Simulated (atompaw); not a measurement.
# Hafnium: generating and testing a PAW (atompaw) potential

Do these settings give a usable potential? It is generated, then checked for scattering, ghosts and hardness.

Program: atompaw 4.2.0.5. Reference atom: PBEsol, scalar-relativistic, spherical and spin-unpolarised. All values are calculated.

## (1) The atom and the settings

The settings as typed:

| Property | Result |
| --- | --- |
| element | hafnium (Hf, Z = 72) |
| type | PAW |
| frozen core | [Xe] 4f14 |
| valence charge | 4 |
| reference configuration | 5d2 6s1 6p0 (charge +1) |
| partial waves | 6s (bound): rc 3.00 bohr; 6s channel at 1.25 Ry: rc 2.75 bohr; 6p (bound, empty): rc 3.00 bohr; 6p channel at 2.5 Ry: rc 3.00 bohr; 5d (bound): rc 2.25 bohr; 5d channel at 1.8 Ry: rc 3.00 bohr |
| local potential | troulliermartins scheme with l = 3 at 0 Ry, radius 2.45 bohr |
| core correction | smooth core density matched at 2.25 bohr |
| augmentation charge | besselshape compensation charge, radius 3.00 bohr; PAW radius 3.00 bohr; waves and projectors: custom polynom vanderbiltortho |

An earlier all-electron run gives the scale for the radii.

All-electron outer shells of the reference configuration (PBEsol, scalar-relativistic, ld1.x):

```
shell  level (eV)  outermost node (bohr)  outermost maximum (bohr)
   5p      -42.55                   0.60                      1.16
   4f      -23.81                      –                      0.45
   6s      -11.01                   1.36                      2.78
   5d       -9.25                   0.67                      1.67
   6p       -6.33                   1.64                      3.62
```

## (2) The generation run

File Hf.input:

```
Hf 72
GGA-PBESOL scalarrelativistic loggrid 2001 logderivrange -3 5 201
6 6 5 4 0 0
6 0 1
6 1 0
5 2 2
0 0 0
c
c
c
c
c
v
c
c
c
c
v
c
c
v
c
2
3.00 3.00 2.45 2.25
y
1.25
n
y
2.5
n
y
1.8
n
custom polynom vanderbiltortho besselshape
3 0 troulliermartins
3.00
2.75
3.00
3.00
2.25
3.00
PWSCFOUT
UPFDX 0.0125d0 UPFXMIN -7.d0 UPFZMESH 72.d0
END
```

On the command line:

```
$ atompaw < Hf.input > Hf.log
```

The output, the file Hf (summary file):

```text
 Completed calculations for Hf (AE)

 Exchange-correlation type: GGA, Perdew-Burke-Ernzerhof modified (PBEsol)

 Radial integration grid is logarithmic 
 r0 =   9.4764859E-05 h =   6.8230699E-03   n =      2001 rmax =   8.0000000E+01

 Scalar relativistic calculation

 AEatom converged in  43 iterations
   nz     =  72.00
   delta  =       6.557148302620E-16

 All Electron Orbital energies:         
  n  l      occupancy      energy
  1  0      2.0000000E+00 -4.7973094E+03
  2  0      2.0000000E+00 -8.2087384E+02
  3  0      2.0000000E+00 -1.8741603E+02
  4  0      2.0000000E+00 -3.8143124E+01
  5  0      2.0000000E+00 -5.4384791E+00
  6  0      1.0000000E+00 -8.0903667E-01
  2  1      6.0000000E+00 -7.2088686E+02
  3  1      6.0000000E+00 -1.5755142E+02
  4  1      6.0000000E+00 -2.8345414E+01
  5  1      6.0000000E+00 -3.1275883E+00
  6  1      0.0000000E+00 -4.6545719E-01
  3  2      1.0000000E+01 -1.2220186E+02
  4  2      1.0000000E+01 -1.5689642E+01
  5  2      2.0000000E+00 -6.7980653E-01
  4  3      1.4000000E+01 -1.7502843E+00

 Total energy
   Total                    :   -30146.73525662140310

 ---
 Completed calculations for Hf (SC)

 Exchange-correlation type: GGA, Perdew-Burke-Ernzerhof modified (PBEsol)

 Radial integration grid is logarithmic 
 r0 =   9.4764859E-05 h =   6.8230699E-03   n =      2001 rmax =   8.0000000E+01

 Scalar relativistic calculation

 SCatom converged in   3 iterations
   nz     =  72.00
   delta  =       6.725671707589E-17

 Valence Electron Orbital energies:         
  n  l      occupancy      energy
   6  0      1.0000000E+00 -8.0903667E-01
   6  1      0.0000000E+00 -4.6545719E-01
   5  2      2.0000000E+00 -6.7980653E-01

 Total energy
   Total                    :   -30146.73525662378597
   Valence                  :     -608.17946383439664

 PAW parameters: 
       lmax =            2
         rc =    3.0044654809515108     
        irc =         1520
   rc_shape =    3.0044654809515108     
    rc_vloc =    2.4650787353606827     
    rc_core =    2.2558351844578839     
   Vloc: Norm-conserving Troullier-Martins with l= 3;e=   0.0000E+00
   Projector type: polynomial pseudization + Vanderbilt ortho.
   Bessel compensation charge shape zeroed at rc

 Number of basis functions     6
 No.   n  nodes  l      Energy         Cp coeff         Occ
  1    6    5    0   -0.8090367E+00  0.4351130E+02  0.1000000E+01
  2  999    6    0    0.1250000E+01  0.3618322E+00  0.0000000E+00
  3    6    4    1   -0.4654572E+00  0.4084204E+02  0.0000000E+00
  4  999    5    1    0.2500000E+01  0.3055246E-01  0.0000000E+00
  5    5    2    2   -0.6798065E+00  0.2844704E+01  0.2000000E+01
  6  999    3    2    0.1800000E+01  0.1435984E-01  0.0000000E+00

 Eigenvalues of overlap operator (in the basis of projectors):
    1        9.44550646E-03
    2        3.17044834E-02
    3        1.04090107E+00
    4        4.72813260E+01
    5        4.65026191E+02
    6        6.19305999E+03

 Orbital leakage outside PAW augmentation regions
   orb  is_core?  %out_of_sphere
   1 0    T           0.00
   2 0    T           0.00
   3 0    T           0.00
   4 0    T           0.00
   5 0    T           0.05
   6 0    F          52.70
   2 1    T          -0.00
   3 1    T           0.00
   4 1    T           0.00
   5 1    T           0.50
   6 1    F          80.02
   3 2    T           0.00
   4 2    T           0.00
   5 2    F          20.22
   4 3    T           0.06

 Summary of PAW energies
   Total valence energy     :   -608.17946684166225
   Smooth energy            :      2.14584019179847
   One center               :   -610.32530703346072
   Smooth kinetic           :      4.39868216342945
   Vloc energy              :     -1.15606855874200
   Smooth exch-corr         :     -4.90329982686446
   One-center xc            :   -600.79418456719179
```

Run time: 14 s. Hardware: 1 thread of AMD EPYC 7R43, shared host.

All-electron and pseudo partial waves u(r) = r·R(r), from the program's wave files:

```
r (bohr)    5d AE   5d PS    6s AE   6s PS
   0.115   0.1898  0.0009  -0.0792  0.0116
   0.231  -0.0313  0.0069  -0.0074  0.0242
   0.346  -0.2609  0.0224   0.1858  0.0381
   0.462  -0.2688  0.0509   0.1201  0.0544
   0.577  -0.1368  0.0937  -0.0581  0.0733
   0.692   0.0405  0.1507  -0.2130  0.0954
   0.808   0.2140  0.2205  -0.2967  0.1212
   0.923   0.3603  0.2983  -0.3079  0.1504
   1.038   0.4759  0.3798  -0.2644  0.1831
   1.154   0.5628  0.4602  -0.1844  0.2194
   1.269   0.6236  0.5328  -0.0857  0.2581
   1.385   0.6637  0.5941   0.0212  0.2994
   1.500   0.6866  0.6399   0.1261  0.3417
   1.615   0.6966  0.6695   0.2246  0.3846
   1.731   0.6964  0.6835   0.3142  0.4274
   1.846   0.6885  0.6838   0.3919  0.4684
   1.962   0.6749  0.6738   0.4585  0.5072
   2.077   0.6573  0.6572   0.5132  0.5422
   2.192   0.6368  0.6368   0.5570  0.5730
   2.308   0.6141  0.6141   0.5911  0.5990
   2.423   0.5903  0.5903   0.6158  0.6192
   2.538   0.5658  0.5658   0.6325  0.6337
   2.654   0.5406  0.5406   0.6422  0.6425
   2.769   0.5156  0.5156   0.6455  0.6455
   2.885   0.4905  0.4905   0.6434  0.6434
   3.000   0.4660  0.4660   0.6366  0.6366
```

## (3) Does it scatter like the atom?

Taken from the files of the generation run. The phase is arctan(r·u′/u) with u = r·R, unwrapped, with energies in Ry. A pole is an energy at which the radial function vanishes at the test radius. The pseudo phase is shifted by a multiple of π to meet the all-electron one at the reference energy. Levels narrower than the energy grid can be missing from the poles. The last column is the largest difference on the grid between −1 and +1 Ry.

| channel | radius (bohr) | reference (Ry) | poles AE | poles PS | window around the reference with phases within 0.05 rad (Ry) | largest difference near zero (rad) |
| --- | --- | --- | --- | --- | --- | --- |
| s | 3.00 | -0.81 | 0.85 | 0.85 | below 3.4 | 0.000 |
| p | 3.00 | -0.47 | 2.16 | 2.16 | -2.8 to 4.6 | 0.005 |
| d | 3.00 | -0.68 | -0.24, 4.49 | -0.25, 3.27 | below 2.6 | 0.014 |

Phases (rad) along the scan:

```
E (Ry)    d AE    d PS    p AE    p PS
 -3.00   1.353   1.349   1.464   1.360
 -2.52   1.325   1.319   1.353   1.332
 -2.04   1.279   1.273   1.302   1.293
 -1.56   1.189   1.181   1.237   1.232
 -1.08   0.862   0.849   1.123   1.121
 -0.60  -1.180  -1.181   0.858   0.858
 -0.12  -1.623  -1.630   0.004   0.002
  0.36  -1.769  -1.780  -1.002  -1.006
  0.84  -1.920  -1.935  -1.325  -1.327
  1.32  -2.239  -2.255  -1.457  -1.458
  1.80  -3.302  -3.302  -1.531  -1.531
  2.28  -4.212  -4.239  -1.583  -1.583
  2.76  -4.471  -4.531  -1.627  -1.627
  3.24  -4.582  -4.702  -1.671  -1.672
  3.72  -4.646  -4.999  -1.722  -1.727
  4.20  -4.690  -7.077  -1.798  -1.813
  4.68  -4.726  -7.589  -1.938  -2.009
```

## (4) Plane-wave convergence, by spherical Bessel functions

This step uses the generator's waves and projectors in a separate script. Basis: spherical Bessel functions vanishing at 20 bohr, q² up to the cutoff; potential fixed at the reference.

All-electron valence levels (Ry): 6s -0.8090, 6p -0.4655, 5d -0.6798. The lowest levels of each channel (Ry) by cutoff; the last column sums, over occupied levels, occupation times the distance from the level at 400 Ry. A positive value at high cutoff is not a bound level.

```
cutoff (Ry)     s #1     s #2     p #1     p #2     d #1     f #1  Σ f·Δε (mRy)
          8  -2.6902  -0.8087  -0.7491  -0.4652  -0.2524  -0.0667         855.1
         10  -4.1900  -0.8089  -3.2935  -0.4653  -0.5372  -0.0667         285.3
         12  -5.1707  -0.8090  -4.5749  -0.4653  -0.6505  -0.0668          58.6
         15  -5.7411  -0.8090  -5.2887  -0.4654  -0.6748  -0.0668           9.9
         18  -6.1288  -0.8090  -5.4502  -0.4654  -0.6792  -0.0668           1.2
         21  -6.2272  -0.8090  -5.5149  -0.4654  -0.6793  -0.0668           1.1
         25  -6.2702  -0.8090  -5.5402  -0.4654  -0.6794  -0.0669           0.9
         30  -6.2927  -0.8090  -5.5427  -0.4655  -0.6796  -0.0669           0.3
         35  -6.2976  -0.8090  -5.5429  -0.4655  -0.6798  -0.0669           0.1
        400  -6.3009  -0.8090  -5.5440  -0.4655  -0.6798  -0.0669           0.0
```

The sum stays within 10 mRy from 15 Ry and within 1 mRy from 25 Ry. The sum leaves out empty levels, which can need more. Ghost test: ghost states, bound below the all-electron valence or empty levels of the same l: s at -85.7 eV, p at -75.4 eV.

## (5) Outcome

```
                                                quantity                           value
               cutoffs for 10 and 1 mRy, occupied levels                 15 Ry and 25 Ry
                                            bound ghosts  s at -85.73 eV, p at -75.43 eV
largest phase difference near zero energy, channels read                       0.014 rad
         lowest eigenvalue of the overlap (Bessel basis)                       0.210 (p)
        share of valence orbitals outside the PAW sphere       6s 53 %, 6p 80 %, 5d 20 %
                                                UPF file                         written
```

It has a bound ghost (s, p), a state that the atom doesn't have, and that rules the file out. The potential is soft on the atom at that tolerance: the looser tolerance needs 15 Ry. The slowest occupied level is 5d: taken alone it needs 18 Ry to come within 1 mRy, against 6 Ry or less for 6s. Near zero energy the phases of the channels with partial waves agree within 0.014 rad.
